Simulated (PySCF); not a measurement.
**CH₉GeN₃: electronic excitations at several levels of theory**

Aim: compute the electronic excitations of CH₉GeN₃ (`C[NH][GeH]([NH2])[NH2]`) at several levels, and see how far they spread and what each costs.

Programs: PySCF 2.14.0, with density-fitted response routines of our own. Each step states its level of theory. These are calculated values for one molecule in the gas phase, unless marked as measured. Atoms are numbered from 0 throughout.

## Step 1: The molecule as given

14 atoms, charge 0, multiplicity 1; geometry from: GFN2-xTB. The atoms were then displaced at random by about 0.01 Å, so the start is not that level's minimum.

Bonds of the start (Å): C0–N1 1.43, N1–Ge2 1.81, Ge2–N3 1.84, Ge2–N4 1.82, C0–H5 1.10, C0–H6 1.12, C0–H7 1.08, N1–H8 1.03, Ge2–H9 1.53, N3–H10 1.02, N3–H11 0.98, N4–H12 1.00, N4–H13 0.99.

## Step 2: Relaxing the molecule at PBE0-D3(BJ)/def2-SVP

The job: settings as JSON, then the geometry in Å.

```
{"job": {"xc": "PBE0", "basis": "def2-SVP", "d3": "d3bj", "grid": 1, "shake": 0.01, "kind": "geom"}, "charge": 0, "multiplicity": 1}
C     -1.858200    -0.244320    -0.171230
N     -1.073030    -0.184800     1.023930
Ge     0.714410     0.122330     0.956380
N      1.168770     1.420570    -0.262180
N      1.693860    -1.295900     0.361340
H     -2.786210    -0.802090     0.000220
H     -2.165950     0.772390    -0.530940
H     -1.288920    -0.693670    -0.971150
H     -1.562610     0.287440     1.794940
H      1.133270     0.345250     2.414560
H      0.743090     2.334700    -0.082920
H      2.125800     1.518160    -0.453090
H      1.477870    -2.161970     0.812840
H      1.670700    -1.433160    -0.620440
```

Command:

```bash
$ OMP_NUM_THREADS=1 python probes_run.py task.json out
```

This one command runs all jobs of the session in turn.

What it wrote:

```text
step   0  E = -2283.89669153  max force = 0.043774
step   1  E = -2283.90034795  max force = 0.011930
step   2  E = -2283.90075898  max force = 0.002425
step   3  E = -2283.90085887  max force = 0.001134
step   4  E = -2283.90092945  max force = 0.001485
step   5  E = -2283.90098855  max force = 0.001084
step   6  E = -2283.90103865  max force = 0.000817
step   7  E = -2283.90106737  max force = 0.000625
step   8  E = -2283.90107728  max force = 0.000434
optimisation converged
```

Wall time 70 s (1 thread of Arm Neoverse V1, shared host); peak memory 0.57 GiB.

The steps of the relaxation:

```
step  energy from step 0 (eV)  largest force component (eV/Å)
   0                   0.0000                          2.2510
   1                  -0.0995                          0.6135
   2                  -0.1107                          0.1247
   3                  -0.1134                          0.0583
   4                  -0.1153                          0.0764
   5                  -0.1169                          0.0557
   6                  -0.1183                          0.0420
   7                  -0.1191                          0.0321
   8                  -0.1193                          0.0223
```

Close pairs (by a distance rule), those that changed most:

```
  bond  before (Å)  after (Å)  change (Å)
N3–H11       0.981      1.017      +0.036
N4–H13       0.992      1.017      +0.025
 C0–H7       1.080      1.102      +0.022
N4–H12       1.000      1.016      +0.016
 N1–H8       1.028      1.013      -0.015
 C0–H6       1.122      1.108      -0.013
Ge2–H9       1.533      1.544      +0.011
 C0–H5       1.096      1.105      +0.009
```

The end geometry stands in the next job.

```
                         at the end point                value
  point group (found at 0.08 Å tolerance)                   C1
rotational constants (GHz, main isotopes)  4.521, 2.469, 2.132
                        dipole moment (D)                 0.91
```

## Step 3: Excited states and response: B3LYP/def2-SVPD

The job: settings as JSON, then the geometry in Å.

```
{"job": {"kind": "uv", "xc": "B3LYP", "basis": "def2-SVPD", "ip": true}, "charge": 0, "multiplicity": 1}
C     -1.879187    -0.180028    -0.172665
N     -1.050647    -0.120030     1.002214
Ge     0.759921     0.086839     0.972066
N      1.158723     1.440222    -0.194509
N      1.712068    -1.301654     0.260761
H     -2.725048    -0.879365    -0.043455
H     -2.302398     0.794793    -0.487715
H     -1.290367    -0.555258    -1.025049
H     -1.533727     0.138483     1.854026
H      1.157857     0.235247     2.456798
H      0.684716     2.320748    -0.017491
H      2.151002     1.614895    -0.329780
H      1.588752    -2.194981     0.728693
H      1.566703    -1.428672    -0.737571
```

Method: TDDFT B3LYP/def2-SVPD, vertical, gas phase, core orbitals frozen in the response.

What it wrote:

```text
coarse grid: 50208 points
cycle   1  E = -2284.3485206903  dE = -3.111e-01  |g| = 8.021e-01  |ddm| = 4.971e+00
cycle   2  E = -2284.1670802989  dE =  1.814e-01  |g| = 1.223e+00  |ddm| = 3.789e+00
cycle   3  E = -2284.4692738481  dE = -3.022e-01  |g| = 8.155e-02  |ddm| = 2.335e+00
cycle   4  E = -2284.4705310672  dE = -1.257e-03  |g| = 2.921e-02  |ddm| = 1.596e-01
cycle   5  E = -2284.4706445418  dE = -1.135e-04  |g| = 7.654e-03  |ddm| = 3.787e-02
cycle   6  E = -2284.4706557355  dE = -1.119e-05  |g| = 3.389e-03  |ddm| = 1.724e-02
cycle   7  E = -2284.4706581731  dE = -2.438e-06  |g| = 4.414e-04  |ddm| = 6.165e-03
final grid: 105576 points
cycle   8  E = -2284.4706424259  dE = -4.677e-08  |g| = 5.908e-04  |ddm| = 8.657e-03
cycle   9  E = -2284.4706423314  dE =  9.457e-08  |g| = 8.949e-04  |ddm| = 2.138e-03
cycle  10  E = -2284.4706425025  dE = -1.711e-07  |g| = 9.252e-05  |ddm| = 1.440e-03
cycle  11  E = -2284.4706425044  dE = -1.916e-09  |g| = 1.346e-05  |ddm| = 1.399e-04
cycle  12  E = -2284.4706425044  dE = -2.365e-11  |g| = 3.285e-06  |ddm| = 2.470e-05
converged SCF energy = -2284.4706425044

Static polarisability (au): isotropic 69.965, principal 65.871 67.978 76.046

Singlet excitations
state   eV       nm        f      main configurations
  1   5.4077    229.3   0.01025   H->L 0.96
  2   6.0748    204.1   0.00980   H->L+2 0.67, H->L+1 0.19, H-1->L 0.09
  3   6.1614    201.2   0.02119   H-1->L 0.69, H->L+2 0.18
  4   6.2235    199.2   0.04226   H->L+1 0.73, H-1->L 0.16, H->L+2 0.09
  5   6.4455    192.4   0.05140   H-2->L 0.71, H->L+3 0.13, H-1->L+1 0.11
  6   6.5875    188.2   0.02595   H->L+3 0.85, H-2->L 0.11
  7   6.7230    184.4   0.01792   H->L+4 0.96
  8   6.8709    180.4   0.00785   H-1->L+1 0.74, H-2->L 0.14
  9   7.0458    176.0   0.00384   H-2->L+1 0.73, H-1->L+2 0.18
 10   7.1083    174.4   0.04682   H-1->L+2 0.73, H-2->L+1 0.13

Triplet excitations (Tamm-Dancoff, eV): 5.2530 5.7580 5.8855 5.9322
Vertical ionisation energy (delta-SCF) = 8.4469 eV
```

It took 2 min on 1 thread of Arm Neoverse V1, shared host; peak memory 0.91 GiB.

Frontier orbitals and where they lie:

```
orbital     eV                        atoms
 HOMO−3  -9.37   Ge2 21 %, C0 17 %, N1 17 %
 HOMO−2  -7.27   N4 43 %, N3 16 %, Ge2 12 %
 HOMO−1  -7.01    N3 50 %, N4 22 %, Ge2 9 %
   HOMO  -6.22     N1 58 %, C0 12 %, N4 6 %
   LUMO   0.11   Ge2 32 %, C0 11 %, H10 9 %
 LUMO+1   0.74  Ge2 18 %, H12 12 %, N4 11 %
 LUMO+2   0.90   H8 21 %, Ge2 19 %, H9 16 %
```

With each of the 10 states as a Gaussian band of 0.4 eV half-width at 1/e, the curve within the window shown has maxima at 193 nm (ε 5,700) L/(mol cm). Beyond the last state computed it falls off for lack of states. The curve at chosen wavelengths:

(nm, ε (L/mol/cm)): (167, 1262), (171, 2239), (174, 2889), (178, 3564), (181, 4036), (185, 4733), (189, 5377), (192, 5641), (196, 5517), (199, 5054), (203, 4081), (207, 2969), (210, 2209), (214, 1426), (217, 1033), (221, 725), (225, 575), (228, 510), (232, 441), (235, 386), (239, 307), (243, 227), (246, 173), (250, 114), (253, 80), (257, 47)

Further results of this job:

```
           property  computed
  dipole moment (D)      0.97
polarisability (Å³)     10.37
 HOMO–LUMO gap (eV)      6.34
      −ε(HOMO) (eV)      6.22
```

## Step 4: Excited states and response: PBE0/def2-SVPD

The job, as its differences from that of step 3:

```diff
@@ -1,2 +1,2 @@
-{"job": {"kind": "uv", "xc": "B3LYP", "basis": "def2-SVPD", "ip": true}, "charge": 0, "multiplicity": 1}
+{"job": {"kind": "uv", "xc": "PBE0", "basis": "def2-SVPD", "ip": true}, "charge": 0, "multiplicity": 1}
 C     -1.879187    -0.180028    -0.172665
```

With the program's defaults for keys left out, this is: TDDFT PBE0/def2-SVPD, vertical, gas phase, core orbitals frozen in the response.

What it wrote:

```text
coarse grid: 50208 points
cycle   1  E = -2283.8261793543  dE = -3.404e-01  |g| = 7.009e-01  |ddm| = 4.775e+00
cycle   2  E = -2283.7312002274  dE =  9.498e-02  |g| = 9.758e-01  |ddm| = 2.959e+00
cycle   3  E = -2283.9193306795  dE = -1.881e-01  |g| = 5.641e-02  |ddm| = 1.661e+00
cycle   4  E = -2283.9199308579  dE = -6.002e-04  |g| = 2.297e-02  |ddm| = 1.166e-01
cycle   5  E = -2283.9200051354  dE = -7.428e-05  |g| = 5.487e-03  |ddm| = 2.814e-02
cycle   6  E = -2283.9200108457  dE = -5.710e-06  |g| = 2.245e-03  |ddm| = 1.273e-02
final grid: 105576 points
cycle   7  E = -2283.9200029754  dE =  1.502e-06  |g| = 3.471e-03  |ddm| = 9.425e-03
cycle   8  E = -2283.9199989240  dE =  4.051e-06  |g| = 5.497e-03  |ddm| = 1.401e-02
cycle   9  E = -2283.9200056319  dE = -6.708e-06  |g| = 1.194e-04  |ddm| = 8.438e-03
cycle  10  E = -2283.9200056337  dE = -1.788e-09  |g| = 1.977e-05  |ddm| = 1.694e-04
cycle  11  E = -2283.9200056338  dE = -9.095e-11  |g| = 5.504e-06  |ddm| = 2.987e-05
converged SCF energy = -2283.9200056338

Static polarisability (au): isotropic 69.013, principal 64.972 67.013 75.053

Singlet excitations
state   eV       nm        f      main configurations
  1   5.6626    219.0   0.01074   H->L 0.93
  2   6.3410    195.5   0.01601   H->L+2 0.57, H->L+1 0.20, H-1->L 0.15
  3   6.4168    193.2   0.01992   H-1->L 0.58, H->L+2 0.26
  4   6.4991    190.8   0.05284   H->L+1 0.72, H-1->L 0.16
  5   6.7030    185.0   0.04481   H-2->L 0.64, H-1->L+1 0.13, H->L+3 0.12
  6   6.8949    179.8   0.02359   H->L+3 0.85, H-2->L 0.09
  7   6.9895    177.4   0.02225   H->L+4 0.95
  8   7.1868    172.5   0.00977   H-1->L+1 0.67, H-2->L 0.20
  9   7.3377    169.0   0.00742   H-2->L+1 0.73, H-1->L+2 0.14
 10   7.4140    167.2   0.05426   H-1->L+2 0.75, H-2->L+1 0.08

Triplet excitations (Tamm-Dancoff, eV): 5.4702 5.9738 6.0959 6.1672
Vertical ionisation energy (delta-SCF) = 8.4216 eV
```

Run time: 2.2 min. Hardware: 1 thread of Arm Neoverse V1, shared host; peak memory 0.9 GiB.

In short: HOMO -6.44 eV, LUMO 0.42 eV; lowest singlet 5.66 eV.

## Step 5: Ultraviolet spectrum: BHandHLYP/def2-SVPD

The job, as its differences from that of step 4:

```diff
@@ -1,2 +1,2 @@
-{"job": {"kind": "uv", "xc": "PBE0", "basis": "def2-SVPD", "ip": true}, "charge": 0, "multiplicity": 1}
+{"job": {"kind": "uv", "xc": "BHandHLYP", "basis": "def2-SVPD", "ip": true}, "charge": 0, "multiplicity": 1}
 C     -1.879187    -0.180028    -0.172665
```

With the program's defaults for keys left out, this is: TDDFT BHandHLYP/def2-SVPD, vertical, gas phase, core orbitals frozen in the response.

What it wrote:

```text
coarse grid: 50208 points
cycle   1  E = -2284.2018292886  dE = -3.257e-01  |g| = 5.858e-01  |ddm| = 4.769e+00
cycle   2  E = -2284.2017733780  dE =  5.591e-05  |g| = 6.064e-01  |ddm| = 2.201e+00
cycle   3  E = -2284.2708599855  dE = -6.909e-02  |g| = 3.604e-02  |ddm| = 9.393e-01
cycle   4  E = -2284.2711672764  dE = -3.073e-04  |g| = 1.437e-02  |ddm| = 1.036e-01
cycle   5  E = -2284.2711985730  dE = -3.130e-05  |g| = 4.211e-03  |ddm| = 2.144e-02
cycle   6  E = -2284.2712016438  dE = -3.071e-06  |g| = 8.940e-04  |ddm| = 1.129e-02
final grid: 105576 points
cycle   7  E = -2284.2711884920  dE = -9.367e-09  |g| = 9.990e-04  |ddm| = 4.401e-03
cycle   8  E = -2284.2711884013  dE =  9.070e-08  |g| = 1.198e-03  |ddm| = 3.580e-03
cycle   9  E = -2284.2711887128  dE = -3.115e-07  |g| = 2.155e-05  |ddm| = 1.791e-03
cycle  10  E = -2284.2711887130  dE = -1.910e-10  |g| = 1.019e-05  |ddm| = 1.032e-04
converged SCF energy = -2284.2711887130

Static polarisability (au): isotropic 66.191, principal 62.599 64.491 71.484

Singlet excitations
state   eV       nm        f      main configurations
  1   6.1561    201.4   0.01091   H->L 0.75, H->L+2 0.17
  2   6.8252    181.7   0.02710   H-1->L 0.61, H->L+1 0.11, H-2->L+1 0.09
  3   6.9192    179.2   0.03986   H->L+2 0.41, H-2->L 0.18, H-1->L+1 0.11
  4   7.1458    173.5   0.06996   H->L+1 0.25, H->L+2 0.23, H->L+3 0.14
  5   7.2503    171.0   0.00483   H->L+1 0.52, H-2->L 0.16
  6   7.6042    163.0   0.03928   H->L+3 0.66
  7   7.6865    161.3   0.01350   H->L+4 0.80
  8   8.0225    154.5   0.01316   H-1->L+1 0.42, H-2->L 0.31
  9   8.0663    153.7   0.00961   H-2->L+1 0.44, H-1->L+2 0.26, H-1->L+1 0.10
 10   8.1853    151.5   0.08579   H-1->L+2 0.46, H-1->L 0.20, H-2->L+1 0.13

Triplet excitations (Tamm-Dancoff, eV): 5.8950 6.3854 6.5045 6.7660
Vertical ionisation energy (delta-SCF) = 8.4386 eV
```

It took 2.8 min on 1 thread of Arm Neoverse V1, shared host; peak memory 0.89 GiB.

This run: HOMO -7.76 eV, LUMO 0.91 eV; lowest singlet 6.16 eV.

## Step 6: Ultraviolet spectrum: CAM-B3LYP/def2-SVPD

The job, as its differences from that of step 5:

```diff
@@ -1,2 +1,2 @@
-{"job": {"kind": "uv", "xc": "BHandHLYP", "basis": "def2-SVPD", "ip": true}, "charge": 0, "multiplicity": 1}
+{"job": {"kind": "uv", "xc": "CAM-B3LYP", "basis": "def2-SVPD", "ip": true}, "charge": 0, "multiplicity": 1}
 C     -1.879187    -0.180028    -0.172665
```

Level: TDDFT CAM-B3LYP/def2-SVPD, vertical, gas phase, core orbitals frozen in the response.

What it wrote:

```text
coarse grid: 50208 points
cycle   1  E = -2284.3535925672  dE = -3.105e-01  |g| = 6.938e-01  |ddm| = 4.892e+00
cycle   2  E = -2284.3300392348  dE =  2.355e-02  |g| = 8.030e-01  |ddm| = 2.664e+00
cycle   3  E = -2284.4434342011  dE = -1.134e-01  |g| = 3.432e-02  |ddm| = 1.176e+00
cycle   4  E = -2284.4436971112  dE = -2.629e-04  |g| = 1.826e-02  |ddm| = 1.184e-01
cycle   5  E = -2284.4437501196  dE = -5.301e-05  |g| = 5.037e-03  |ddm| = 2.688e-02
cycle   6  E = -2284.4437546231  dE = -4.504e-06  |g| = 1.169e-03  |ddm| = 1.890e-02
final grid: 105576 points
cycle   7  E = -2284.4437290249  dE =  5.821e-08  |g| = 1.436e-03  |ddm| = 5.478e-03
cycle   8  E = -2284.4437287284  dE =  2.966e-07  |g| = 1.869e-03  |ddm| = 5.277e-03
cycle   9  E = -2284.4437294690  dE = -7.407e-07  |g| = 2.580e-05  |ddm| = 2.725e-03
cycle  10  E = -2284.4437294694  dE = -3.988e-10  |g| = 1.236e-05  |ddm| = 2.646e-04
converged SCF energy = -2284.4437294694

Static polarisability (au): isotropic 68.269, principal 64.503 66.448 73.856

Singlet excitations
state   eV       nm        f      main configurations
  1   5.8435    212.2   0.01084   H->L 0.77, H->L+2 0.15
  2   6.5089    190.5   0.02536   H-1->L 0.61, H->L+1 0.10, H-2->L+1 0.09
  3   6.6092    187.6   0.03974   H->L+2 0.43, H-2->L 0.19, H-1->L+1 0.11
  4   6.8236    181.7   0.06861   H->L+2 0.24, H->L+1 0.23, H-2->L 0.15
  5   6.9260    179.0   0.00646   H->L+1 0.55, H-2->L 0.15
  6   7.3096    169.6   0.03803   H->L+3 0.65
  7   7.3699    168.2   0.01220   H->L+4 0.82
  8   7.6742    161.6   0.01020   H-1->L+1 0.28, H-2->L 0.27, H-2->L+1 0.22
  9   7.7141    160.7   0.01117   H-2->L+1 0.31, H-1->L+2 0.30, H-1->L+1 0.21
 10   7.8861    157.2   0.09226   H-1->L+2 0.42, H-1->L 0.18, H-2->L+1 0.12

Triplet excitations (Tamm-Dancoff, eV): 5.6091 6.1035 6.2182 6.4668
Vertical ionisation energy (delta-SCF) = 8.6151 eV
```

Wall time 3.1 min (1 thread of Arm Neoverse V1, shared host); peak memory 1 GiB.

This run: HOMO -7.86 eV, LUMO 1.05 eV; lowest singlet 5.84 eV.

## Step 7: TDDFT and polarisability: wB97X-D/def2-SVPD

The job, as its differences from that of step 6:

```diff
@@ -1,2 +1,2 @@
-{"job": {"kind": "uv", "xc": "CAM-B3LYP", "basis": "def2-SVPD", "ip": true}, "charge": 0, "multiplicity": 1}
+{"job": {"kind": "uv", "xc": "wB97X-D", "basis": "def2-SVPD", "ip": true}, "charge": 0, "multiplicity": 1}
 C     -1.879187    -0.180028    -0.172665
```

Level: TDDFT wB97X-D/def2-SVPD, vertical, gas phase, core orbitals frozen in the response.

What it wrote:

```text
coarse grid: 50208 points
cycle   1  E = -2284.3340989723  dE = -3.313e-01  |g| = 6.581e-01  |ddm| = 4.689e+00
cycle   2  E = -2284.3379420197  dE = -3.843e-03  |g| = 6.904e-01  |ddm| = 2.303e+00
cycle   3  E = -2284.4203440019  dE = -8.240e-02  |g| = 2.833e-02  |ddm| = 8.394e-01
cycle   4  E = -2284.4206409414  dE = -2.969e-04  |g| = 8.308e-03  |ddm| = 1.601e-01
cycle   5  E = -2284.4206652466  dE = -2.431e-05  |g| = 4.517e-03  |ddm| = 7.297e-02
cycle   6  E = -2284.4206698069  dE = -4.560e-06  |g| = 1.211e-03  |ddm| = 1.881e-02
final grid: 105576 points
cycle   7  E = -2284.4203443418  dE = -1.037e-06  |g| = 1.310e-03  |ddm| = 1.252e-02
cycle   8  E = -2284.4203443104  dE =  3.139e-08  |g| = 1.443e-03  |ddm| = 5.718e-03
cycle   9  E = -2284.4203447195  dE = -4.090e-07  |g| = 7.834e-05  |ddm| = 1.967e-03
cycle  10  E = -2284.4203447232  dE = -3.756e-09  |g| = 5.277e-05  |ddm| = 1.108e-03
cycle  11  E = -2284.4203447240  dE = -7.908e-10  |g| = 8.897e-06  |ddm| = 4.703e-04
converged SCF energy = -2284.4203447240

Static polarisability (au): isotropic 68.189, principal 64.419 66.373 73.774

Singlet excitations
state   eV       nm        f      main configurations
  1   6.0730    204.2   0.01378   H->L 0.75, H->L+2 0.13
  2   6.7094    184.8   0.02987   H-1->L 0.62, H-2->L+1 0.09, H->L+1 0.08
  3   6.8336    181.4   0.05825   H->L+2 0.39, H-2->L 0.24, H-1->L+1 0.14
  4   7.0368    176.2   0.07065   H->L+1 0.36, H->L+2 0.29
  5   7.1225    174.1   0.00308   H->L+1 0.43, H-2->L 0.17
  6   7.5488    164.2   0.02555   H->L+4 0.85
  7   7.6368    162.4   0.02733   H->L+3 0.70, H->L 0.11
  8   7.9045    156.9   0.00600   H-2->L+1 0.46, H-2->L 0.14, H-1->L+2 0.09
  9   7.9134    156.7   0.01838   H-1->L+1 0.37, H-1->L+2 0.26, H-2->L 0.08
 10   8.1253    152.6   0.12944   H-1->L+2 0.34, H-1->L 0.17, H-2->L+1 0.13

Triplet excitations (Tamm-Dancoff, eV): 5.9286 6.4049 6.5313 6.7490
Vertical ionisation energy (delta-SCF) = 8.5737 eV
```

It took 3 min on 1 thread of Arm Neoverse V1, shared host; peak memory 0.98 GiB.

Key values: HOMO -8.34 eV, LUMO 2.02 eV; lowest singlet 6.07 eV.

## Step 8: Excited states and response: LC-wPBE/def2-SVPD

The job, as its differences from that of step 7:

```diff
@@ -1,2 +1,2 @@
-{"job": {"kind": "uv", "xc": "wB97X-D", "basis": "def2-SVPD", "ip": true}, "charge": 0, "multiplicity": 1}
+{"job": {"kind": "uv", "xc": "LC-wPBE", "basis": "def2-SVPD", "ip": true}, "charge": 0, "multiplicity": 1}
 C     -1.879187    -0.180028    -0.172665
```

Method: TDDFT LC-wPBE/def2-SVPD, vertical, gas phase, core orbitals frozen in the response.

What it wrote:

```text
coarse grid: 50208 points
cycle   1  E = -2283.9549557674  dE = -3.143e-01  |g| = 6.630e-01  |ddm| = 4.717e+00
cycle   2  E = -2283.9795657313  dE = -2.461e-02  |g| = 6.202e-01  |ddm| = 2.007e+00
cycle   3  E = -2284.0362741849  dE = -5.671e-02  |g| = 3.811e-02  |ddm| = 6.856e-01
cycle   4  E = -2284.0367442312  dE = -4.700e-04  |g| = 1.003e-02  |ddm| = 1.498e-01
cycle   5  E = -2284.0367820021  dE = -3.777e-05  |g| = 5.223e-03  |ddm| = 7.538e-02
cycle   6  E = -2284.0367876856  dE = -5.683e-06  |g| = 1.001e-03  |ddm| = 1.532e-02
final grid: 105576 points
cycle   7  E = -2284.0368501424  dE = -7.391e-07  |g| = 6.211e-04  |ddm| = 1.072e-02
cycle   8  E = -2284.0368500639  dE =  7.843e-08  |g| = 5.526e-04  |ddm| = 4.474e-03
cycle   9  E = -2284.0368501163  dE = -5.235e-08  |g| = 8.962e-05  |ddm| = 1.010e-03
cycle  10  E = -2284.0368501254  dE = -9.089e-09  |g| = 3.270e-05  |ddm| = 1.702e-03
cycle  11  E = -2284.0368501258  dE = -3.965e-10  |g| = 7.164e-06  |ddm| = 2.035e-04
converged SCF energy = -2284.0368501258

Static polarisability (au): isotropic 66.159, principal 62.601 64.464 71.414

Singlet excitations
state   eV       nm        f      main configurations
  1   6.4620    191.9   0.01228   H->L 0.63, H->L+3 0.21
  2   7.0830    175.0   0.03045   H-1->L 0.54, H-1->L+1 0.11, H-2->L+1 0.10
  3   7.2281    171.5   0.07874   H-2->L 0.31, H-1->L+1 0.18, H->L+2 0.10
  4   7.5754    163.7   0.03035   H->L+2 0.59, H->L+1 0.14
  5   7.6797    161.4   0.02855   H->L+1 0.60
  6   8.0981    153.1   0.02444   H->L+4 0.70, H->L+11 0.09
  7   8.2596    150.1   0.02961   H->L+3 0.43, H->L 0.18, H->L+6 0.09
  8   8.4468    146.8   0.00755   H-2->L+1 0.26, H->L+5 0.16, H->L+9 0.09
  9   8.4995    145.9   0.00880   H-1->L+3 0.20, H-1->L+1 0.17, H-1->L+6 0.13
 10   8.6709    143.0   0.16445   H-1->L+1 0.21, H-2->L 0.18, H-1->L 0.13

Triplet excitations (Tamm-Dancoff, eV): 6.1481 6.6016 6.7309 7.1170
Vertical ionisation energy (delta-SCF) = 8.7077 eV
```

It took 3.8 min on 1 thread of Arm Neoverse V1, shared host; peak memory 0.94 GiB.

Key values: HOMO -9.22 eV, LUMO 2.14 eV; lowest singlet 6.46 eV.

(Part 1 of 2 ends here.)
